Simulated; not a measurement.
# Hs⁴⁺ in [Hg] 5f14 6p5 6d4 7p1: an all-electron calculation

Aim: the levels, the sizes of the orbitals and the parts of the energy of the hassium ion Hs4+.

Program: a radial shooting solver on a logarithmic mesh, Libxc functionals. Level of theory: scalar-relativistic Kohn-Sham, SCAN, spin-polarised, spherical densities, finite nucleus; open shells are filled with parallel spins first. These are calculated values, not measurements, unless marked.

**1. The system**

```
element            : hassium (Z = 108)
charge             : +4
electrons          : 104
configuration      : [Hg] 5f14 6p5 6d4 7p1
nuclear rms radius : 5.9666 fm
```

Outer shells as boxes (Hund's rule):

Hs⁴⁺
```
[Hg] core
5f [↑↓][↑↓][↑↓][↑↓][↑↓][↑↓][↑↓]
6p [↑↓][↑↓][↑ ]
6d [↑ ][↑ ][↑ ][↑ ][  ]
7p [↑ ][  ][  ]
```

In the logs a row gives level, spin channel, occupation and eigenvalue; Etot, Ekin, Encl (electron-nucleus), Eh (Hartree) and Exc are energies, all in hartree; err is the last residual, it the number of iterations.

**2. The run**

Settings of this run:

```text
Z 108
configuration [Hg] 5f14 6p5 6d4 7p1
relativity scalar-relativistic
functional scan,scan
spin polarised
nucleus finite rms 5.9666 fm
c 137.035999084
```

The log of the run:

```text
1s      1   1.0000       -6407.07326854
2s      1   1.0000       -1284.26009560
2p      1   3.0000        -989.72639502
3s      1   1.0000        -342.50704974
3p      1   3.0000        -263.27721571
3d      1   5.0000        -211.19141260
4s      1   1.0000         -97.28303177
4p      1   3.0000         -71.55877616
4d      1   5.0000         -51.62739490
4f      1   7.0000         -32.60267990
5s      1   1.0000         -25.53627129
5p      1   3.0000         -17.11549409
5d      1   5.0000          -9.98030680
5f      1   7.0000          -3.44463389
6s      1   1.0000          -5.68524179
6p      1   3.0000          -3.57211896
6d      1   4.0000          -1.86418503
7p      1   1.0000          -1.21144667
1s      2   1.0000       -6407.06983346
2s      2   1.0000       -1284.25369213
2p      2   3.0000        -989.71877946
3s      2   1.0000        -342.50239809
3p      2   3.0000        -263.27216026
3d      2   5.0000        -211.18453457
4s      2   1.0000         -97.27309435
4p      2   3.0000         -71.55141218
4d      2   5.0000         -51.61801595
4f      2   7.0000         -32.59244382
5s      2   1.0000         -25.51672362
5p      2   3.0000         -17.10995525
5d      2   5.0000          -9.97522151
5f      2   7.0000          -3.40842287
6s      2   1.0000          -5.60289587
6p      2   2.0000          -3.44339613
6d      2   0.0000          -1.68446439
7p      2   0.0000          -1.04606938
Etot -42525.88720817903
Ekin 54622.995992206874
Encl -111656.15285462621
Eh 15143.112362744916
Exc -635.8427085046096
err 8.799924306480203e-06
it 12
```

**3. Radial structure**

Sizes of the orbitals, from the radial functions (bohr):

```csv
level,occupation,energy (eV),<r>,outermost maximum (interpolated),90 % within,nodes
1s up,1,-174345,0.01051,0.00580,0.0199,0
1s down,1,-174345,0.01051,0.00580,0.0199,0
2s up,1,-34946,0.04406,0.0368,0.0696,1
2s down,1,-34946,0.04406,0.0368,0.0696,1
2p up,3,-26932,0.04358,0.0335,0.0717,0
2p down,3,-26932,0.04358,0.0335,0.0717,0
3s up,1,-9320.1,0.1146,0.106,0.169,2
3s down,1,-9320.0,0.1146,0.106,0.169,2
3p up,3,-7164.1,0.1231,0.113,0.185,1
3p down,3,-7164.0,0.1231,0.113,0.185,1
3d up,5,-5746.8,0.1133,0.0936,0.175,0
3d down,5,-5746.6,0.1133,0.0936,0.175,0
4s up,1,-2647.2,0.2448,0.235,0.350,3
4s down,1,-2646.9,0.2448,0.235,0.350,3
4p up,3,-1947.2,0.2717,0.259,0.391,2
4p down,3,-1947.0,0.2717,0.259,0.391,2
4d up,5,-1404.9,0.2807,0.262,0.413,1
4d down,5,-1404.6,0.2807,0.262,0.413,1
4f up,7,-887.16,0.2680,0.222,0.408,0
4f down,7,-886.89,0.2680,0.222,0.408,0
5s up,1,-694.88,0.4883,0.471,0.686,4
5s down,1,-694.35,0.4887,0.471,0.687,4
5p up,3,-465.74,0.5594,0.535,0.791,3
5p down,3,-465.59,0.5599,0.535,0.792,3
5d up,5,-271.58,0.6353,0.589,0.917,2
5d down,5,-271.44,0.6348,0.590,0.915,2
6s up,1,-154.70,1.027,0.956,1.45,5
6s down,1,-152.46,1.021,0.954,1.44,5
6p up,3,-97.202,1.270,1.16,1.80,4
5f up,7,-93.733,0.7971,0.668,1.22,1
6p down,2,-93.700,1.257,1.15,1.78,4
5f down,7,-92.748,0.7890,0.666,1.20,1
6d up,4,-50.727,1.700,1.49,2.47,3
6d down,0,-45.837,1.675,1.45,2.45,3
7p up,1,-32.965,2.771,2.61,3.90,5
```

The radial density on a logarithmic grid:

```csv
r (bohr),4πr²ρ (e/bohr)
0.000466,23.22
0.000740,39.51
0.00119,64.76
0.00189,98.70
0.00303,137.3
0.00481,164.1
0.00772,161.3
0.0123,141.9
0.0197,168.6
0.0313,222.9
0.0502,185.4
0.0798,207.1
0.128,179.9
0.203,165.1
0.326,100.4
0.519,68.14
0.832,37.20
1.32,13.56
2.12,2.844
3.37,0.4515
```

Radial Coulomb (F) and exchange (G) integrals, eV:

```csv
integral,shells,value
F0,"7p, 7p",8.812
F2,"7p, 7p",4.864
F0,"7p, 6d",10.318
F2,"7p, 6d",4.218
G1,"7p, 6d",1.905
G3,"7p, 6d",1.639
F0,"7p, 5f",11.405
F2,"7p, 5f",2.207
G2,"7p, 5f",0.578
G4,"7p, 5f",0.531
```

X-ray form factor f at sin θ/λ (1/Å): 0.05: 103.04, 0.15: 96.55, 0.25: 87.42, 0.4: 74.01, 0.6: 59.88, 1: 42.66, 1.5: 31.16.

**4. Summary of results**

| quantity | value |
| --- | --- |
| total energy | -42525.8872 hartree |
| exchange-correlation share of it | 1.50 % |
| −T/E | 1.2845 |
| highest occupied level | 7p up, -32.965 eV |
| most extended occupied level | 7p up, <r> = 2.77 bohr |
| radius at density 0.001 e/bohr³ | 3.92 bohr |
| maxima of the radial density | 5 |

7 principal shells are occupied and 5 maxima appear in the radial density; where shells overlap, one shows as a shoulder or not at all. Relativity lifts −T/E to 1.284. This is not the tabulated ground configuration, so its levels and sizes aren't those of the ground state, and no measured value stands beside it.

Run time: the run behind this took 0.43 s (wall time) on one thread (processor not recorded).
